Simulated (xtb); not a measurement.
# A workflow on C2H4BFSi (SMILES C#CB[SiH2]F), part 2 of 2

xtb 6.7.1 later snapshot. Earlier steps stand in the parts before.

**3. Vibrational wavenumbers at GFN2-xTB (run 2)**

geom.xyz reads:

```xyz
9

C      2.066698     1.316651     0.824563
C      1.244610     0.800053     0.104602
B      0.227762     0.159881    -0.779577
Si    -1.277517    -0.823089    -0.002928
F     -2.223477    -1.400786    -1.192668
H      2.782632     1.767702     1.449776
H      0.372890     0.272650    -1.938817
H     -0.956830    -2.044305     0.743423
H     -2.236779    -0.048757     0.791636
```

The run is started by

```console
xtb -c 0 --gfn 2 --hess --parallel 1 -- geom.xyz > out.txt 2> xtb.err
```

Output (excerpt; [...] marks lines left out):

```text
* xtb version 6.7.1
[...]
          :  # basis functions                  30          :
[...]
          :  # electrons                        26          :
[...]
          :  Hamiltonian                  GFN2-xTB          :
[...]
          :  net charge                          0          :
          :  unpaired electrons                  0          :
[...]
   *** convergence criteria satisfied after 14 iterations ***
[...]
         ::                     SUMMARY                     ::
         :::::::::::::::::::::::::::::::::::::::::::::::::::::
         :: total energy             -13.988395981094 Eh    ::
         :: gradient norm              0.000128978320 Eh/a0 ::
         :: HOMO-LUMO gap              2.250446156190 eV    ::
         ::.................................................::
         :: SCC energy               -14.186150752500 Eh    ::
         :: -> isotropic ES            0.040254991940 Eh    ::
         :: -> anisotropic ES         -0.000261619855 Eh    ::
         :: -> anisotropic XC          0.008599237626 Eh    ::
         :: -> dispersion             -0.004607371639 Eh    ::
         :: repulsion energy           0.197754771405 Eh    ::
         :: add. restraining           0.000000000000 Eh    ::
         :: total charge               0.000000000000 e     ::
         :::::::::::::::::::::::::::::::::::::::::::::::::::::
[...]
        13        2.0000           -0.3818312             -10.3902 (HOMO)
        14                         -0.2991285              -8.1397 (LUMO)
[...]
     #   Z          covCN         q      C6AA      α(0)
     1   6          1.909    -0.075    33.153     9.299
     2   6          1.889    -0.097    33.808     9.391
     3   5          2.782     0.172    18.705     7.231
     4  14          3.481     0.497   101.459    19.537
     5   9          0.705    -0.305    12.391     4.156
     6   1          0.928     0.077     2.014     2.219
     7   1          0.938    -0.068     4.562     3.339
     8   1          0.917    -0.100     5.569     3.691
     9   1          0.917    -0.100     5.568     3.690
[...]
          | TOTAL ENERGY              -13.988395981095 Eh   |
          | TOTAL ENTHALPY            -13.931254288683 Eh   |
          | TOTAL FREE ENERGY         -13.970312112377 Eh   |
          | GRADIENT NORM               0.000129123526 Eh/α |
[...]
```

Standard error:

```text
normal termination of xtb
```

Wall time 0.15 s (1 thread of Arm Neoverse V2, shared host).

**4. Vibrational wavenumbers at GFN2-xTB (run 3)**

.CHRG reads:

```
0
```

.UHF reads:

```
0
```

detailed.inp reads:

```
$thermo
   temp=50.0,100.0,200.0,300.0,400.0,500.0
   sthr=100
$end
```

geom.xyz reads:

```xyz
9
start
C      2.06669800     1.31665100     0.82456300
C      1.24461000     0.80005300     0.10460200
B      0.22776200     0.15988100    -0.77957700
Si    -1.27751700    -0.82308900    -0.00292800
F     -2.22347700    -1.40078600    -1.19266800
H      2.78263200     1.76770200     1.44977600
H      0.37289000     0.27265000    -1.93881700
H     -0.95683000    -2.04430500     0.74342300
H     -2.23677900    -0.04875700     0.79163600
```

The run is started by

```console
xtb geom.xyz --hess --input detailed.inp > geom.out 2> xtb.err
```

Output (excerpt; [...] marks lines left out):

```text
* xtb version 6.7.1
[...]
          :  # basis functions                  30          :
[...]
          :  # electrons                        26          :
[...]
          :  Hamiltonian                  GFN2-xTB          :
[...]
          :  net charge                          0          :
          :  unpaired electrons                  0          :
[...]
   *** convergence criteria satisfied after 14 iterations ***
[...]
         ::                     SUMMARY                     ::
         :::::::::::::::::::::::::::::::::::::::::::::::::::::
         :: total energy             -13.988395981094 Eh    ::
         :: gradient norm              0.000128978320 Eh/a0 ::
         :: HOMO-LUMO gap              2.250446156190 eV    ::
         ::.................................................::
         :: SCC energy               -14.186150752500 Eh    ::
         :: -> isotropic ES            0.040254991940 Eh    ::
         :: -> anisotropic ES         -0.000261619855 Eh    ::
         :: -> anisotropic XC          0.008599237626 Eh    ::
         :: -> dispersion             -0.004607371639 Eh    ::
         :: repulsion energy           0.197754771405 Eh    ::
         :: add. restraining           0.000000000000 Eh    ::
         :: total charge               0.000000000000 e     ::
         :::::::::::::::::::::::::::::::::::::::::::::::::::::
[...]
        13        2.0000           -0.3818312             -10.3902 (HOMO)
        14                         -0.2991285              -8.1397 (LUMO)
[...]
     #   Z          covCN         q      C6AA      α(0)
     1   6          1.909    -0.075    33.153     9.299
     2   6          1.889    -0.097    33.808     9.391
     3   5          2.782     0.172    18.705     7.231
     4  14          3.481     0.497   101.459    19.537
     5   9          0.705    -0.305    12.391     4.156
     6   1          0.928     0.077     2.014     2.219
     7   1          0.938    -0.068     4.562     3.339
     8   1          0.917    -0.100     5.569     3.691
     9   1          0.917    -0.100     5.568     3.690
[...]
          | TOTAL ENERGY              -13.988395981095 Eh   |
          | TOTAL ENTHALPY            -13.921538432798 Eh   |
          | TOTAL FREE ENERGY         -13.998359931655 Eh   |
          | GRADIENT NORM               0.000129123526 Eh/α |
[...]
```

Standard error:

```text
normal termination of xtb
```

It also wrote vibspectrum:

```text
$vibrational spectrum
#  mode     symmetry     wave number   IR intensity    selection rules
#                         cm**(-1)      (km*mol⁻¹)        IR
     1                      -0.00         0.00000          -
     2                      -0.00         0.00000          -
     3                       0.00         0.00000          -
     4                       0.00         0.00000          -
     5                       0.00         0.00000          -
     6                       0.00         0.00000          -
     7        a             33.00         1.56943         YES
     8        a            104.54         1.97171         YES
     9        a            190.05         8.17601         YES
    10        a            259.12         1.30639         YES
    11        a            342.40        48.17625         YES
    12        a            356.05         0.75539         YES
    13        a            602.75        23.23282         YES
    14        a            615.12        34.27015         YES
    15        a            642.38        16.78072         YES
    16        a            677.97         1.33511         YES
    17        a            710.92        22.90124         YES
    18        a            729.64       166.46837         YES
    19        a            779.96       281.82727         YES
    20        a            799.78       306.51882         YES
    21        a            923.28        10.71075         YES
    22        a           1111.04         4.97214         YES
    23        a           2168.62        22.31225         YES
    24        a           2220.97       461.29124         YES
    25        a           2250.04       163.26014         YES
    26        a           2620.34        94.27449         YES
    27        a           3360.26         0.44053         YES
$end
```

Run time: 0.15 s. Hardware: 1 thread of Arm Neoverse V2, shared host.

**5. Summary of results**

What follows sums up all 2 parts.

| quantity | value |
| --- | --- |
| run 1, GFN2-xTB: total energy at the end | -13.98840 Eh |
| run 1, GFN2-xTB: dipole moment | 2.89 D |
| run 1, GFN2-xTB: HOMO energy | -10.39 eV |
| run 1, GFN2-xTB: LUMO energy | -8.14 eV |
| run 1, GFN2-xTB: HOMO–LUMO gap | 2.25 eV |
| run 1, GFN2-xTB: dispersion energy | -12.10 kJ/mol |
| run 1, GFN2-xTB: mean polarisability (D4 model) | 62.6 bohr³ |
| run 2, GFN2-xTB: lowest harmonic wavenumber | 33 cm⁻¹ |
| run 2, GFN2-xTB: highest harmonic wavenumber | 3360 cm⁻¹ |
| run 2, GFN2-xTB: zero-point energy | 128.6 kJ/mol |

What this shows: The optimisation (run 1, GFN2-xTB) took 7 steps and changed the energy by -0.000 eV. Mulliken charges (run 1, GFN2-xTB) run from -0.31 on F5 to +0.50 on Si4. All 21 modes (run 2, GFN2-xTB) are real, so the shape is a minimum at this level. Mulliken charges (run 2, GFN2-xTB) run from -0.31 on F5 to +0.50 on Si4. All 21 modes (run 3, GFN2-xTB) are real, so the shape is a minimum at this level.
